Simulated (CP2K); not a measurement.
# SiHCl2OF (SMILES O[Si](F)(Cl)Cl): PM6

What is the vertical ionisation energy of SiHCl2OF at PM6? 

The results are computed with CP2K 2026.2.

11 further runs of the same task are left out: 6 that didn't finish, 5 set aside as unsound or not needed. Runs told in other sessions of the task aren't counted.

## Step 1: The system as given

SiHCl2OF has 6 atoms, charge 0, and is taken as a singlet. SMILES: `O[Si](F)(Cl)Cl`. Geometry: relaxed at PBE0-D4/def2-TZVP. This is one conformer, not always the lowest.

Bond lengths: O1–Si2 1.612 Å, Si2–F3 1.579 Å, Si2–Cl4 2.026 Å, Si2–Cl5 2.011 Å, O1–H6 0.959 Å. Angles: O1–Si2–F3 111.1°, O1–Si2–Cl4 111.7°, O1–Si2–Cl5 107.8°, F3–Si2–Cl4 106.6°, F3–Si2–Cl5 108.3°, Cl4–Si2–Cl5 111.3°, Si2–O1–H6 118.9°.

## Step 2: A single-point energy at PM6

qs.inp reads:

```
&GLOBAL
    PROJECT_NAME qs
    RUN_TYPE ENERGY
    PRINT_LEVEL MEDIUM
&END GLOBAL
&FORCE_EVAL
    METHOD Quickstep
    &DFT
        CHARGE 0
        MULTIPLICITY 1
        &QS
            METHOD PM6
            EPS_DEFAULT 1.0E-10
            &SE
                &COULOMB
                    CUTOFF [angstrom] 50
                    RC_RANGE [angstrom] 0
                &END COULOMB
                &EXCHANGE
                    CUTOFF [angstrom] 50
                    RC_RANGE [angstrom] 0
                &END EXCHANGE
            &END SE
        &END QS
        &POISSON
            PERIODIC NONE
            POISSON_SOLVER ANALYTIC
        &END POISSON
        &SCF
            SCF_GUESS ATOMIC
            EPS_SCF 1.0E-06
            MAX_SCF 30
            &OT ON
                MINIMIZER DIIS
                PRECONDITIONER FULL_ALL
            &END OT
            &OUTER_SCF
                EPS_SCF 1.0E-06
                MAX_SCF 10
            &END OUTER_SCF
        &END SCF
        &PRINT
            &MOMENTS
                PERIODIC F
                REFERENCE COM
                MAX_MOMENT 1
            &END MOMENTS
            &MO_CUBES
                NLUMO 1
                NHOMO -1
                WRITE_CUBE F
            &END MO_CUBES
            &HIRSHFELD OFF
            &END HIRSHFELD
        &END PRINT
    &END DFT
    &SUBSYS
        &CELL
            ABC [angstrom] 14.5 15 15
            PERIODIC NONE
        &END CELL
        &COORD
            O      6.425500     7.748200     8.458050
            Si     7.152700     7.307900     7.088150
            F      8.516400     6.567800     7.379950
            Cl     6.011900     6.021600     6.015950
            Cl     7.551200     8.978400     6.041050
            H      5.983600     7.079000     8.984050
        &END COORD
    &END SUBSYS
&END FORCE_EVAL
```

On the command line:

```console
$ OMP_NUM_THREADS=1 cp2k.psmp qs.inp > qs.out
```

The program printed:

```text
CP2K| version string:                                       CP2K version 2026.2
[...]
 GLOBAL| Method name                                                        CP2K
[...]
 GLOBAL| Run type                                                         ENERGY
[...]
                             - Atoms:                                          6
[...]
                             - Spherical basis functions:                     36
[...]
 Number of electrons:                                                         32
[...]
     1 OT DIIS     0.15E+00    0.0     0.24165045       -46.0689193726 -4.61E+01
[...]
     7 OT DIIS     0.15E+00    0.0     0.00000052       -50.1416818400 -3.15E-10
  *** SCF run converged in     7 steps ***
  Core-core repulsion energy [eV]:                           1999.12777620709176
  Core Hamiltonian energy [eV]:                             -2253.61253941995392
  Two-electron integral energy [eV]:                        -2219.87957709853890
  Electronic energy [eV]:                                   -3363.55232796922337
  Total energy [eV]:                                        -1364.42455176213161
  Atomic reference energy [eV]:                              1353.65449167472480
  Heat of formation [kcal/mol]:                              -248.36350547586582
[...]
 SE_DIPOLE| Moment [Debye]          1.40431005       0.81689562      -1.31450951
 SE_DIPOLE| Derivative [a.u.]       0.00000000       0.00000000       0.00000000
 *** WARNING in qs_scf_post_se.F:140 :: Printing of MO cube files not ***
 *** implemented for Semi-Empirical method.                           ***
 ENERGY| Total FORCE_EVAL ( QS ) energy [hartree]            -50.141681840021079
[...]
```

Run time: 0.78 s. Hardware: 1 thread of Arm Neoverse N1, shared host; peak memory 0.14 GiB.

## Step 3: The doublet cation, same level

molecule.inp reads:

```
&GLOBAL
  PROJECT_NAME molecule
  RUN_TYPE ENERGY
  PRINT_LEVEL MEDIUM
&END GLOBAL
&FORCE_EVAL
  METHOD Quickstep
  &DFT
    CHARGE 1
    MULTIPLICITY 2
    SPIN_POLARIZED T
    # Quickstep
    &QS
      METHOD PM6
      EPS_DEFAULT 1.0E-10
      &SE
        &COULOMB
          CUTOFF [angstrom] 50
          RC_RANGE [angstrom] 0
        &END COULOMB
        &EXCHANGE
          CUTOFF [angstrom] 50
          RC_RANGE [angstrom] 0
        &END EXCHANGE
      &END SE
    &END QS
    # isolated system
    &POISSON
      PERIODIC NONE
      POISSON_SOLVER ANALYTIC
    &END POISSON
    # self-consistent field
    &SCF
      SCF_GUESS ATOMIC
      EPS_SCF 1.0E-06
      MAX_SCF 30
      &OT ON
        MINIMIZER DIIS
        PRECONDITIONER FULL_ALL
      &END OT
      &OUTER_SCF
        EPS_SCF 1.0E-06
        MAX_SCF 10
      &END OUTER_SCF
    &END SCF
    # extra output
    &PRINT
      &MOMENTS
        PERIODIC F
        REFERENCE COM
        MAX_MOMENT 1
      &END MOMENTS
      &MO_CUBES
        NLUMO 1
        NHOMO -1
        WRITE_CUBE F
      &END MO_CUBES
      &HIRSHFELD OFF
      &END HIRSHFELD
    &END PRINT
  &END DFT
  # structure
  &SUBSYS
    &CELL
      ABC [angstrom] 14.5 15 15
      PERIODIC NONE
    &END CELL
    &COORD
      O      6.425500     7.748200     8.458050
      Si     7.152700     7.307900     7.088150
      F      8.516400     6.567800     7.379950
      Cl     6.011900     6.021600     6.015950
      Cl     7.551200     8.978400     6.041050
      H      5.983600     7.079000     8.984050
    &END COORD
  &END SUBSYS
&END FORCE_EVAL
```

On the command line:

```console
$ OMP_NUM_THREADS=1 cp2k.psmp -i molecule.inp > molecule.out 2>&1
```

The program printed:

```text
CP2K| version string:                                       CP2K version 2026.2
[...]
 GLOBAL| Method name                                                        CP2K
[...]
 GLOBAL| Run type                                                         ENERGY
[...]
                             - Atoms:                                          6
[...]
                             - Spherical basis functions:                     36
[...]
 Number of electrons:                                                         16
[...]
     1 OT DIIS     0.15E+00    0.0     0.12139317       -45.6756477335 -4.57E+01
[...]
    29 OT DIIS     0.15E+00    0.0     0.00000078       -49.7265373323 -3.44E-09
  *** SCF run converged in    29 steps ***
  Core-core repulsion energy [eV]:                           1999.12777620709176
  Core Hamiltonian energy [eV]:                             -2203.08331425162078
  Two-electron integral energy [eV]:                        -2298.34471432448436
  Electronic energy [eV]:                                   -3352.25567141386318
  Total energy [eV]:                                        -1353.12789520677120
  Atomic reference energy [eV]:                              1353.65449167472480
  Heat of formation [kcal/mol]:                                12.14360399948760
[...]
 SE_DIPOLE| Moment [Debye]          1.37726142      -1.70200153       0.93707530
 SE_DIPOLE| Derivative [a.u.]       0.00000000       0.00000000       0.00000000
 *** WARNING in qs_scf_post_se.F:140 :: Printing of MO cube files not ***
 *** implemented for Semi-Empirical method.                           ***
 ENERGY| Total FORCE_EVAL ( QS ) energy [hartree]            -49.726537332306577
[...]
```

Wall time 1.6 s (1 thread of Arm Neoverse N1, shared host); peak memory 0.14 GiB.

## Step 4: Summary of results

Level: PM6.

| quantity | value |
| --- | --- |
| singlet SiHCl2OF: total energy | -50.14168 Eh |
| singlet SiHCl2OF: dipole moment | 2.09 D |
| singlet SiHCl2OF: heat of formation | -248.4 kcal/mol |
| doublet cation: total energy | -49.72654 Eh |
| doublet cation: heat of formation | 12.1 kcal/mol |
| vertical ionisation energy (to the doublet cation) | 11.297 eV |

What this shows: The vertical ionisation energy comes to 11.30 eV (1090 kJ/mol).
